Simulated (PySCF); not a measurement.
# trimethylborane (C3H9B): NMR shifts and spin-spin couplings at several levels of theory

Aim: compute the NMR shifts and spin-spin couplings of trimethylborane (C3H9B) (`CB(C)C`) at several levels, and see how far they spread and what each costs.

Programs: PySCF 2.14.0, with density-fitted response routines of our own. Each step states its level of theory. These are calculated values for one molecule in the gas phase, unless marked as measured. Atoms are numbered from 0 throughout.

### Step 1. The starting structure

13 atoms, charge 0, multiplicity 1; geometry from: GFN2-xTB. The atoms were then displaced at random by about 0.01 Å, so the start is not that level's minimum.

Bonds of the start (Å): C0–B1 1.55, B1–C2 1.56, B1–C3 1.55, C0–H4 1.09, C0–H5 1.09, C0–H6 1.10, C2–H7 1.10, C2–H8 1.09, C2–H9 1.09, C3–H10 1.13, C3–H11 1.09, C3–H12 1.06.

### Step 2. Optimising the geometry at PBE0-D3(BJ)/def2-SVP

Job settings and geometry (Å):

```
{"job": {"xc": "PBE0", "basis": "def2-SVP", "d3": "d3bj", "grid": 1, "shake": 0.01, "kind": "geom"}, "charge": 0, "multiplicity": 1}
C     -0.452480     1.481100    -0.045540
B      0.003410     0.000040    -0.022350
C      1.523300    -0.347670     0.072490
C     -1.026330    -1.153890    -0.060140
H     -0.892310     1.760860     0.913320
H      0.311320     2.229860    -0.264020
H     -1.266600     1.664370    -0.766600
H      1.845900    -0.313600     1.128550
H      2.185530     0.374870    -0.407210
H      1.786000    -1.343640    -0.271210
H     -2.055670    -0.857400     0.295240
H     -1.171930    -1.487310    -1.082600
H     -0.784310    -2.024480     0.499750
```

Started as:

```
$ OMP_NUM_THREADS=1 python probes_run.py task.json out
```

This one command runs all jobs of the session in turn.

Standard output:

```text
step   0  E = -144.31245176  max force = 0.039044
step   1  E = -144.31681134  max force = 0.003432
step   2  E = -144.31695931  max force = 0.001192
step   3  E = -144.31699375  max force = 0.000545
step   4  E = -144.31699954  max force = 0.000376
optimisation converged
```

Run time: 25 s. Hardware: 1 thread of Arm Neoverse N1, shared host; peak memory 0.42 GiB.

The steps of the relaxation:

| step | energy from step 0 (eV) | largest force component (eV/Å) |
| --- | --- | --- |
| 0 | 0.0000 | 2.0077 |
| 1 | -0.1186 | 0.1765 |
| 2 | -0.1227 | 0.0613 |
| 3 | -0.1236 | 0.0280 |
| 4 | -0.1238 | 0.0193 |

Close pairs (by a distance rule), those that changed most:

| bond | before (Å) | after (Å) | change (Å) |
| --- | --- | --- | --- |
| C3–H12 | 1.063 | 1.101 | +0.038 |
| C3–H10 | 1.129 | 1.101 | -0.028 |
| B1–C3 | 1.547 | 1.574 | +0.027 |
| C0–B1 | 1.550 | 1.574 | +0.025 |
| C3–H11 | 1.085 | 1.108 | +0.023 |
| C0–H4 | 1.091 | 1.107 | +0.015 |
| C2–H9 | 1.086 | 1.101 | +0.015 |
| B1–C2 | 1.562 | 1.573 | +0.011 |

The final coordinates are the input of the step that follows.

| at the end point | value |
| --- | --- |
| point group (found at 0.08 Å tolerance) | C1 |
| rotational constants (GHz, main isotopes) | 7.351, 7.219, 3.903 |
| dipole moment (D) | 0.10 |

### Step 3. Nuclear shieldings: PBE0/6-31G*

Job settings and geometry (Å):

```
{"job": {"kind": "nmr", "xc": "PBE0", "basis": "6-31G*", "pop": true}, "charge": 0, "multiplicity": 1}
C     -0.299524     1.639593    -0.171789
B      0.137190     0.128105    -0.113973
C      1.655776    -0.270751    -0.019498
C     -0.965059    -0.995598    -0.109908
H     -0.739233     1.892662     0.811922
H      0.507491     2.359347    -0.372937
H     -1.116180     1.798286    -0.896497
H      1.905470    -0.220679     1.059801
H      2.339655     0.430499    -0.521824
H      1.877610    -1.301174    -0.337014
H     -1.966865    -0.663512     0.202277
H     -1.055873    -1.325965    -1.163925
H     -0.678180    -1.893947     0.458353
```

Method: GIAO PBE0/6-31G* NMR shielding, non-relativistic, gas phase.

Standard output:

```text
coarse grid: 9928 points
cycle   1  E = -144.3724909980  dE =  2.633e-02  |g| = 5.044e-01  |ddm| = 2.866e+00
cycle   2  E = -144.3676477096  dE =  4.843e-03  |g| = 5.202e-01  |ddm| = 9.334e-01
cycle   3  E = -144.4414970208  dE = -7.385e-02  |g| = 7.059e-03  |ddm| = 4.842e-01
cycle   4  E = -144.4415132145  dE = -1.619e-05  |g| = 3.405e-03  |ddm| = 1.371e-02
cycle   5  E = -144.4415166171  dE = -3.403e-06  |g| = 4.576e-04  |ddm| = 3.999e-03
final grid: 93184 points
cycle   6  E = -144.4060184132  dE = -1.827e-05  |g| = 7.342e-03  |ddm| = 1.781e-02
cycle   7  E = -144.4060168838  dE =  1.529e-06  |g| = 7.860e-03  |ddm| = 1.331e-02
cycle   8  E = -144.4060331187  dE = -1.623e-05  |g| = 8.547e-05  |ddm| = 6.614e-03
cycle   9  E = -144.4060331201  dE = -1.403e-09  |g| = 4.196e-05  |ddm| = 1.028e-04
cycle  10  E = -144.4060331206  dE = -5.194e-10  |g| = 2.847e-06  |ddm| = 4.873e-05
converged SCF energy = -144.4060331206

GIAO shielding tensors (ppm)
atom      isotropic    diamagn.    paramagn.     s11        s22        s33       span
  0 C      178.904     250.424     -71.520    163.489    180.970    192.252     28.763
  1 B       34.298     188.960    -154.662    -16.598    -12.607    132.098    148.696
  2 C      177.674     250.372     -72.698    163.612    177.989    191.421     27.808
  3 C      178.745     250.598     -71.853    163.688    180.663    191.884     28.196
  4 H       31.307      29.824       1.483     27.899     30.040     35.981      8.083
  5 H       30.952      30.258       0.694     27.280     30.166     35.411      8.131
  6 H       30.862      29.974       0.888     27.217     30.234     35.136      7.919
  7 H       31.402      29.652       1.750     28.176     30.032     35.997      7.821
  8 H       30.800      30.035       0.765     27.079     30.018     35.302      8.222
  9 H       30.843      30.246       0.597     27.207     30.299     35.024      7.816
 10 H       30.952      30.580       0.372     27.344     30.319     35.192      7.848
 11 H       31.497      29.752       1.745     28.010     30.199     36.282      8.272
 12 H       30.887      30.454       0.433     27.281     30.222     35.158      7.877
```

Wall time 8.1 s (1 thread of Arm Neoverse N1, shared host); peak memory 0.45 GiB.

Shifts follow as δ = σ(reference) − σ, with reference shieldings (ppm) from runs at the same level and on the same kind of geometry: 1H TMS 31.96, 13C TMS 194.1, 11B BF3·OEt2 112.3. The references are single molecules in the gas phase. Atoms listed in one row are averaged.

| atoms | environment | σ (ppm) | δ (ppm) |
| --- | --- | --- | --- |
| C0, C2, C3 | methyl carbon bonded to B | 178.4 | 15.7 |
| H4, H5, H6, H7, H8 and 4 more | hydrogen on a methyl carbon bonded to B | 31.06 | 0.91 |
| B1 | boron bonded to 3 C | 34.3 | 78.0 |

Charges from the same density, by scheme (e):

| atoms | Mulliken | IAO | Hirshfeld | ESP fit |
| --- | --- | --- | --- | --- |
| C0, C2, C3 | -0.70 | -0.56 | -0.18 | -0.75 |
| B1 | 0.50 | 0.35 | 0.19 | 0.81 |

Mayer bond orders: C0–B1 1.01, B1–C2 1.02, B1–C3 1.01.

### Step 4. NMR shieldings: PBE0/6-311+G(2d,p)

Settings changed since step 3:

```diff
@@ -1,2 +1,2 @@
-{"job": {"kind": "nmr", "xc": "PBE0", "basis": "6-31G*", "pop": true}, "charge": 0, "multiplicity": 1}
+{"job": {"kind": "nmr", "xc": "PBE0", "basis": "6-311+G(2d,p)", "pop": true}, "charge": 0, "multiplicity": 1}
 C     -0.299524     1.639593    -0.171789
```

With the program's defaults for keys left out, this is: GIAO PBE0/6-311+G(2d,p) NMR shielding, non-relativistic, gas phase.

Standard output:

```text
coarse grid: 9928 points
cycle   1  E = -144.3961355948  dE =  2.293e-02  |g| = 5.017e-01  |ddm| = 2.504e+00
cycle   2  E = -144.3813816679  dE =  1.475e-02  |g| = 5.558e-01  |ddm| = 7.509e-01
cycle   3  E = -144.4641127800  dE = -8.273e-02  |g| = 1.684e-02  |ddm| = 4.319e-01
cycle   4  E = -144.4641580249  dE = -4.524e-05  |g| = 1.280e-02  |ddm| = 2.317e-02
cycle   5  E = -144.4642045584  dE = -4.653e-05  |g| = 3.889e-04  |ddm| = 9.907e-03
cycle   6  E = -144.4642046134  dE = -5.502e-08  |g| = 1.234e-04  |ddm| = 8.435e-04
final grid: 93184 points
cycle   7  E = -144.4541181748  dE = -4.385e-05  |g| = 7.425e-03  |ddm| = 4.089e-02
cycle   8  E = -144.4541151929  dE =  2.982e-06  |g| = 8.188e-03  |ddm| = 1.033e-02
cycle   9  E = -144.4541321220  dE = -1.693e-05  |g| = 1.801e-04  |ddm| = 5.294e-03
cycle  10  E = -144.4541321277  dE = -5.639e-09  |g| = 1.202e-04  |ddm| = 2.221e-04
cycle  11  E = -144.4541321318  dE = -4.174e-09  |g| = 8.184e-06  |ddm| = 9.647e-05
cycle  12  E = -144.4541321319  dE = -1.648e-11  |g| = 2.071e-06  |ddm| = 1.064e-05
converged SCF energy = -144.4541321319

GIAO shielding tensors (ppm)
atom      isotropic    diamagn.    paramagn.     s11        s22        s33       span
  0 C      171.445     247.490     -76.045    153.288    173.244    187.802     34.515
  1 B       17.247     187.077    -169.831    -37.330    -32.975    122.044    159.373
  2 C      170.267     247.356     -77.089    153.664    170.048    187.089     33.425
  3 C      171.100     247.128     -76.028    153.386    172.731    187.184     33.798
  4 H       30.942      29.849       1.092     27.501     29.630     35.694      8.193
  5 H       30.593      30.684      -0.091     27.034     29.741     35.003      7.969
  6 H       30.502      30.151       0.351     26.888     29.871     34.747      7.859
  7 H       31.021      29.571       1.451     27.782     29.593     35.690      7.908
  8 H       30.476      30.353       0.123     26.810     29.663     34.955      8.145
  9 H       30.473      30.546      -0.072     26.910     29.923     34.587      7.677
 10 H       30.579      30.730      -0.151     27.012     29.931     34.794      7.783
 11 H       31.136      29.667       1.468     27.647     29.769     35.990      8.343
 12 H       30.535      30.537      -0.001     26.960     29.854     34.791      7.831
```

Run time: 21 s. Hardware: 1 thread of Arm Neoverse N1, shared host; peak memory 0.74 GiB.

Key values: δ C0 15.5, B1 85.2, H4 0.81 ppm (means over like atoms).

### Step 5. NMR shieldings: PBE0/def2-SVP

Settings changed since step 4:

```diff
@@ -1,2 +1,2 @@
-{"job": {"kind": "nmr", "xc": "PBE0", "basis": "6-311+G(2d,p)", "pop": true}, "charge": 0, "multiplicity": 1}
+{"job": {"kind": "nmr", "xc": "PBE0", "basis": "def2-SVP", "pop": true}, "charge": 0, "multiplicity": 1}
 C     -0.299524     1.639593    -0.171789
```

Level: GIAO PBE0/def2-SVP NMR shielding, non-relativistic, gas phase.

Standard output:

```text
coarse grid: 9928 points
cycle   1  E = -144.2301253058  dE = -5.589e-04  |g| = 4.621e-01  |ddm| = 3.275e+00
cycle   2  E = -144.2228424825  dE =  7.283e-03  |g| = 4.937e-01  |ddm| = 1.005e+00
cycle   3  E = -144.2901811334  dE = -6.734e-02  |g| = 9.264e-03  |ddm| = 5.103e-01
cycle   4  E = -144.2901978120  dE = -1.668e-05  |g| = 7.054e-03  |ddm| = 2.169e-02
cycle   5  E = -144.2902125434  dE = -1.473e-05  |g| = 3.537e-04  |ddm| = 8.349e-03
cycle   6  E = -144.2902125834  dE = -4.002e-08  |g| = 9.662e-05  |ddm| = 5.400e-04
final grid: 93184 points
cycle   7  E = -144.3101298965  dE = -1.914e-05  |g| = 7.205e-03  |ddm| = 2.082e-02
cycle   8  E = -144.3101278141  dE =  2.082e-06  |g| = 7.758e-03  |ddm| = 1.400e-02
cycle   9  E = -144.3101438030  dE = -1.599e-05  |g| = 1.067e-04  |ddm| = 7.349e-03
cycle  10  E = -144.3101438053  dE = -2.324e-09  |g| = 6.439e-05  |ddm| = 1.957e-04
cycle  11  E = -144.3101438066  dE = -1.240e-09  |g| = 4.114e-06  |ddm| = 8.021e-05
cycle  12  E = -144.3101438066  dE = -3.240e-12  |g| = 9.506e-07  |ddm| = 5.230e-06
converged SCF energy = -144.3101438066

GIAO shielding tensors (ppm)
atom      isotropic    diamagn.    paramagn.     s11        s22        s33       span
  0 C      179.067     244.607     -65.541    162.138    182.208    192.854     30.716
  1 B       28.274     197.997    -169.722    -23.845    -19.720    128.387    152.232
  2 C      177.863     244.471     -66.608    162.243    179.052    192.295     30.052
  3 C      178.848     244.982     -66.135    162.287    181.670    192.586     30.299
  4 H       30.765      29.559       1.206     27.230     29.324     35.742      8.513
  5 H       30.383      30.048       0.335     26.692     29.355     35.102      8.409
  6 H       30.305      29.705       0.600     26.661     29.449     34.805      8.144
  7 H       30.855      29.330       1.524     27.464     29.327     35.772      8.308
  8 H       30.229      29.759       0.470     26.484     29.236     34.966      8.482
  9 H       30.274      30.044       0.230     26.647     29.500     34.675      8.028
 10 H       30.402      30.501      -0.099     26.782     29.540     34.883      8.101
 11 H       30.967      29.515       1.451     27.322     29.516     36.062      8.740
 12 H       30.341      30.386      -0.045     26.731     29.445     34.846      8.115
```

It took 11 s on 1 thread of Arm Neoverse N1, shared host; peak memory 0.53 GiB.

In short: δ C0 15.1, B1 82.4, H4 0.84 ppm (means over like atoms).

### Step 6. Nuclear shieldings: PBE0/def2-TZVP

Settings changed since step 5:

```diff
@@ -1,2 +1,2 @@
-{"job": {"kind": "nmr", "xc": "PBE0", "basis": "def2-SVP", "pop": true}, "charge": 0, "multiplicity": 1}
+{"job": {"kind": "nmr", "xc": "PBE0", "basis": "def2-TZVP", "pop": true}, "charge": 0, "multiplicity": 1}
 C     -0.299524     1.639593    -0.171789
```

With the program's defaults for keys left out, this is: GIAO PBE0/def2-TZVP NMR shielding, non-relativistic, gas phase.

Standard output:

```text
coarse grid: 9928 points
cycle   1  E = -144.4064687605  dE =  1.893e-02  |g| = 5.090e-01  |ddm| = 2.309e+00
cycle   2  E = -144.3915519173  dE =  1.492e-02  |g| = 5.612e-01  |ddm| = 9.544e-01
cycle   3  E = -144.4753150034  dE = -8.376e-02  |g| = 1.711e-02  |ddm| = 5.932e-01
cycle   4  E = -144.4753645382  dE = -4.953e-05  |g| = 1.263e-02  |ddm| = 2.442e-02
cycle   5  E = -144.4754098194  dE = -4.528e-05  |g| = 4.569e-04  |ddm| = 1.150e-02
cycle   6  E = -144.4754098896  dE = -7.025e-08  |g| = 1.251e-04  |ddm| = 8.729e-04
final grid: 93184 points
cycle   7  E = -144.4631788068  dE = -5.120e-05  |g| = 7.456e-03  |ddm| = 5.192e-02
cycle   8  E = -144.4631758927  dE =  2.914e-06  |g| = 8.147e-03  |ddm| = 1.268e-02
cycle   9  E = -144.4631925156  dE = -1.662e-05  |g| = 1.883e-04  |ddm| = 6.422e-03
cycle  10  E = -144.4631925219  dE = -6.300e-09  |g| = 1.275e-04  |ddm| = 3.189e-04
cycle  11  E = -144.4631925266  dE = -4.704e-09  |g| = 8.997e-06  |ddm| = 1.095e-04
cycle  12  E = -144.4631925266  dE = -2.046e-11  |g| = 2.249e-06  |ddm| = 1.004e-05
converged SCF energy = -144.4631925266

GIAO shielding tensors (ppm)
atom      isotropic    diamagn.    paramagn.     s11        s22        s33       span
  0 C      171.642     247.391     -75.749    153.544    173.477    187.906     34.362
  1 B       16.456     190.358    -173.902    -38.981    -34.482    122.831    161.812
  2 C      170.436     247.167     -76.731    153.946    170.229    187.133     33.188
  3 C      171.330     247.629     -76.300    153.858    172.945    187.186     33.329
  4 H       30.926      29.767       1.159     27.488     29.653     35.638      8.150
  5 H       30.533      30.523       0.010     26.981     29.656     34.963      7.983
  6 H       30.471      29.992       0.479     26.908     29.808     34.697      7.789
  7 H       31.017      29.538       1.479     27.737     29.682     35.633      7.896
  8 H       30.420      30.230       0.191     26.789     29.573     34.899      8.110
  9 H       30.426      30.310       0.116     26.897     29.837     34.542      7.646
 10 H       30.528      30.680      -0.151     26.987     29.843     34.754      7.767
 11 H       31.130      29.767       1.363     27.610     29.846     35.933      8.323
 12 H       30.489      30.550      -0.060     26.957     29.769     34.741      7.784
```

Run time: 25 s. Hardware: 1 thread of Arm Neoverse N1, shared host; peak memory 0.88 GiB.

This run: δ C0 15.5, B1 86.2, H4 0.82 ppm (means over like atoms).

### Step 7. Nuclear shieldings: PBE0/cc-pVDZ

Settings changed since step 6:

```diff
@@ -1,2 +1,2 @@
-{"job": {"kind": "nmr", "xc": "PBE0", "basis": "def2-TZVP", "pop": true}, "charge": 0, "multiplicity": 1}
+{"job": {"kind": "nmr", "xc": "PBE0", "basis": "cc-pVDZ", "pop": true}, "charge": 0, "multiplicity": 1}
 C     -0.299524     1.639593    -0.171789
```

With the program's defaults for keys left out, this is: GIAO PBE0/cc-pVDZ NMR shielding, non-relativistic, gas phase.

Standard output:

```text
coarse grid: 9928 points
cycle   1  E = -144.3489154238  dE =  5.473e-02  |g| = 4.775e-01  |ddm| = 6.205e+00
cycle   2  E = -144.3406796598  dE =  8.236e-03  |g| = 5.089e-01  |ddm| = 1.925e+00
cycle   3  E = -144.4122794324  dE = -7.160e-02  |g| = 1.163e-02  |ddm| = 9.517e-01
cycle   4  E = -144.4123057877  dE = -2.636e-05  |g| = 8.446e-03  |ddm| = 4.553e-02
cycle   5  E = -144.4123271838  dE = -2.140e-05  |g| = 3.636e-04  |ddm| = 1.851e-02
cycle   6  E = -144.4123272264  dE = -4.257e-08  |g| = 9.168e-05  |ddm| = 9.650e-04
final grid: 93184 points
cycle   7  E = -144.4170718077  dE = -1.352e-05  |g| = 7.711e-03  |ddm| = 4.820e-02
cycle   8  E = -144.4170693578  dE =  2.450e-06  |g| = 8.326e-03  |ddm| = 2.857e-02
cycle   9  E = -144.4170877939  dE = -1.844e-05  |g| = 1.337e-04  |ddm| = 1.514e-02
cycle  10  E = -144.4170877981  dE = -4.244e-09  |g| = 6.483e-05  |ddm| = 4.022e-04
cycle  11  E = -144.4170877994  dE = -1.283e-09  |g| = 4.712e-06  |ddm| = 1.533e-04
cycle  12  E = -144.4170877994  dE = -4.150e-12  |g| = 9.256e-07  |ddm| = 1.034e-05
converged SCF energy = -144.4170877994

GIAO shielding tensors (ppm)
atom      isotropic    diamagn.    paramagn.     s11        s22        s33       span
  0 C      181.281     244.284     -63.004    164.768    183.566    195.508     30.739
  1 B       30.831     199.824    -168.993    -20.160    -16.260    128.911    149.071
  2 C      180.083     244.221     -64.138    164.932    180.560    194.757     29.825
  3 C      181.119     244.520     -63.402    164.929    183.409    195.018     30.090
  4 H       30.685      29.419       1.267     27.238     29.362     35.456      8.218
  5 H       30.339      29.869       0.470     26.817     29.374     34.826      8.009
  6 H       30.231      29.551       0.680     26.647     29.504     34.542      7.895
  7 H       30.774      29.182       1.592     27.482     29.358     35.481      7.998
  8 H       30.183      29.614       0.569     26.557     29.288     34.706      8.149
  9 H       30.215      29.905       0.310     26.684     29.554     34.407      7.723
 10 H       30.340      30.310       0.029     26.824     29.575     34.620      7.795
 11 H       30.893      29.296       1.597     27.353     29.552     35.774      8.421
 12 H       30.273      30.204       0.069     26.739     29.490     34.590      7.851
```

Run time: 12 s. Hardware: 1 thread of Arm Neoverse N1, shared host; peak memory 0.56 GiB.

This run: δ C0 15.9, B1 83.0, H4 0.85 ppm (means over like atoms).

### Step 8. Nuclear shieldings: PBE0/cc-pVTZ

Settings changed since step 7:

```diff
@@ -1,2 +1,2 @@
-{"job": {"kind": "nmr", "xc": "PBE0", "basis": "cc-pVDZ", "pop": true}, "charge": 0, "multiplicity": 1}
+{"job": {"kind": "nmr", "xc": "PBE0", "basis": "cc-pVTZ", "pop": true}, "charge": 0, "multiplicity": 1}
 C     -0.299524     1.639593    -0.171789
```

Level: GIAO PBE0/cc-pVTZ NMR shielding, non-relativistic, gas phase.

Standard output:

```text
coarse grid: 9928 points
cycle   1  E = -144.4013196579  dE =  1.686e-02  |g| = 5.089e-01  |ddm| = 6.954e+00
cycle   2  E = -144.3868800301  dE =  1.444e-02  |g| = 5.616e-01  |ddm| = 1.957e+00
cycle   3  E = -144.4703683805  dE = -8.349e-02  |g| = 1.665e-02  |ddm| = 1.057e+00
cycle   4  E = -144.4704126155  dE = -4.424e-05  |g| = 1.255e-02  |ddm| = 4.962e-02
cycle   5  E = -144.4704568920  dE = -4.428e-05  |g| = 4.494e-04  |ddm| = 2.433e-02
cycle   6  E = -144.4704569593  dE = -6.735e-08  |g| = 1.239e-04  |ddm| = 1.362e-03
final grid: 93184 points
cycle   7  E = -144.4626334262  dE = -6.885e-05  |g| = 7.905e-03  |ddm| = 1.073e-01
cycle   8  E = -144.4626302828  dE =  3.143e-06  |g| = 8.601e-03  |ddm| = 2.988e-02
cycle   9  E = -144.4626486392  dE = -1.836e-05  |g| = 2.037e-04  |ddm| = 1.535e-02
cycle  10  E = -144.4626486466  dE = -7.429e-09  |g| = 1.371e-04  |ddm| = 6.331e-04
cycle  11  E = -144.4626486520  dE = -5.404e-09  |g| = 9.527e-06  |ddm| = 2.632e-04
cycle  12  E = -144.4626486520  dE = -2.285e-11  |g| = 2.309e-06  |ddm| = 1.985e-05
converged SCF energy = -144.4626486520

GIAO shielding tensors (ppm)
atom      isotropic    diamagn.    paramagn.     s11        s22        s33       span
  0 C      171.894     245.031     -73.136    154.155    173.470    188.059     33.904
  1 B       17.758     190.273    -172.516    -37.561    -33.084    123.918    161.479
  2 C      170.732     245.039     -74.307    154.534    170.369    187.292     32.758
  3 C      171.606     244.868     -73.262    154.341    173.081    187.396     33.055
  4 H       30.728      29.489       1.239     27.211     29.396     35.576      8.365
  5 H       30.325      30.150       0.175     26.695     29.405     34.875      8.180
  6 H       30.257      29.687       0.570     26.592     29.553     34.627      8.035
  7 H       30.823      29.324       1.499     27.468     29.423     35.578      8.110
  8 H       30.209      29.916       0.293     26.501     29.309     34.818      8.316
  9 H       30.211      29.975       0.237     26.591     29.584     34.459      7.867
 10 H       30.317      30.218       0.099     26.688     29.591     34.672      7.985
 11 H       30.940      29.455       1.485     27.348     29.596     35.876      8.528
 12 H       30.279      30.109       0.170     26.657     29.512     34.668      8.011
```

It took 40 s on 1 thread of Arm Neoverse N1, shared host; peak memory 0.85 GiB.

This run: δ C0 15.9, B1 85.0, H4 0.84 ppm (means over like atoms).

(Continued in part 2 of 2.)
